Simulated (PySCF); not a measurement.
# B2SiH5Br (SMILES BB[SiH2]Br) at TPSSh/cc-pVDZ

Aim: the vertical ionisation energy of B2SiH5Br at TPSSh/cc-pVDZ, from 2 runs. 

The results are computed with PySCF 2.14.0.

**1. Starting point**

The species is B2SiH5Br (9 atoms), meant as a singlet with charge 0. As SMILES, `BB[SiH2]Br`. Geometry: relaxed at GFN2-xTB. This is one conformer, not always the lowest.

Bond lengths: B1–B2 1.595 Å, B2–Si3 1.960 Å, Si3–Br4 2.251 Å, B1–H5 1.176 Å, B1–H6 1.174 Å, B2–H7 1.174 Å, Si3–H8 1.468 Å, Si3–H9 1.467 Å. Some angles: B1–B2–Si3 117.9°, B2–Si3–Br4 107.1°, B1–B2–H7 127.1°, Si3–B2–H7 115.0°, B2–B1–H5 122.1°, B2–B1–H6 123.7°, B2–Si3–H8 117.7°, B2–Si3–H9 120.6°, Br4–Si3–H8 102.1°, Br4–Si3–H9 100.8°.

**2. A single-point energy at TPSSh/cc-pVDZ**

The input, input.py:

```python
from pyscf import gto, dft

mol = gto.Mole()
mol.atom = '''
B     -0.312820     1.523660    -0.872530
B      0.327060     0.064470    -0.798740
Si     0.262580    -0.880600     0.917150
Br    -1.150610    -2.614050     0.664300
H      0.305380     2.490320    -0.615520
H     -1.446390     1.727010    -1.101190
H      0.834270    -0.530850    -1.674530
H      1.487310    -1.546500     1.376890
H     -0.306790    -0.233460     2.104180
'''
mol.verbose = 4
mol.spin = 0
mol.basis = 'cc-pvdz'
mol.max_memory = 1860
mol.build()

mf = dft.RKS(mol)
mf.xc = 'tpssh'
mf.conv_tol = 1e-10
mf.grids.level = 3
mf.kernel()
if not mf.converged:
    mf = mf.newton().run(mf.mo_coeff, mf.mo_occ)

energy = mf.e_tot
print('E(%s) = %.9f' % ('TPSSH', energy))
```

Command:

```
$ OMP_NUM_THREADS=1 python input.py
```

The program printed:

```text
PySCF version 2.14.0

[... 76 lines left out ...]
converged SCF energy = -2916.25149500384
E(TPSSH) = -2916.251495004
```

Wall time 23 s (1 thread of Arm Neoverse V1, shared host); peak memory 0.53 GiB.

**3. The doublet cation at the same level**

The input, input.py:

```python
from pyscf import gto, dft

system = gto.M(
    atom=[
    ('B', (-0.312820, 1.523660, -0.872530)),
    ('B', (0.327060, 0.064470, -0.798740)),
    ('Si', (0.262580, -0.880600, 0.917150)),
    ('Br', (-1.150610, -2.614050, 0.664300)),
    ('H', (0.305380, 2.490320, -0.615520)),
    ('H', (-1.446390, 1.727010, -1.101190)),
    ('H', (0.834270, -0.530850, -1.674530)),
    ('H', (1.487310, -1.546500, 1.376890)),
    ('H', (-0.306790, -0.233460, 2.104180)),
],
    verbose=3,
    basis='cc-pvdz',
    spin=1,
    charge=1,
    max_memory=1860,
)

mf = dft.UKS(system, xc='tpssh')
mf.conv_tol = 1e-10
mf.grids.level = 3
mf.kernel()
if not mf.converged:
    mf = mf.newton().run(mf.mo_coeff, mf.mo_occ)

e_tot = mf.e_tot
print('E = %.10f Eh' % e_tot)
```

Command:

```
$ OMP_NUM_THREADS=1 python input.py
```

The program printed:

```text
converged SCF energy = -2915.89285154568  <S^2> = 0.75621089  2S+1 = 2.0062013
E = -2915.8928515457 Eh
```

Wall time 59 s (1 thread of Arm Neoverse V1, shared host); peak memory 0.52 GiB.

**4. What came out**

Level: TPSSh/cc-pVDZ.

| quantity | value |
| --- | --- |
| singlet B2SiH5Br: total energy | -2916.25150 Eh |
| singlet B2SiH5Br: dipole moment | 2.02 D |
| singlet B2SiH5Br: HOMO energy | -7.27 eV |
| singlet B2SiH5Br: LUMO energy | -3.06 eV |
| singlet B2SiH5Br: HOMO–LUMO gap | 4.21 eV |
| doublet cation: total energy | -2915.89285 Eh |
| doublet cation: HOMO energy (highest over α and β) | -13.21 eV |
| doublet cation: LUMO energy (lowest over α and β) | -12.20 eV |
| doublet cation: ⟨S²⟩ | 0.756 |
| vertical ionisation energy (to the doublet cation) | 9.759 eV |

In words: The vertical ionisation energy comes to 9.76 eV (942 kJ/mol). The negative HOMO energy of the first species, 7.27 eV, lies 2.49 eV below that difference. Mulliken charges (doublet cation) run from -0.01 on B2 to +0.31 on Si3.
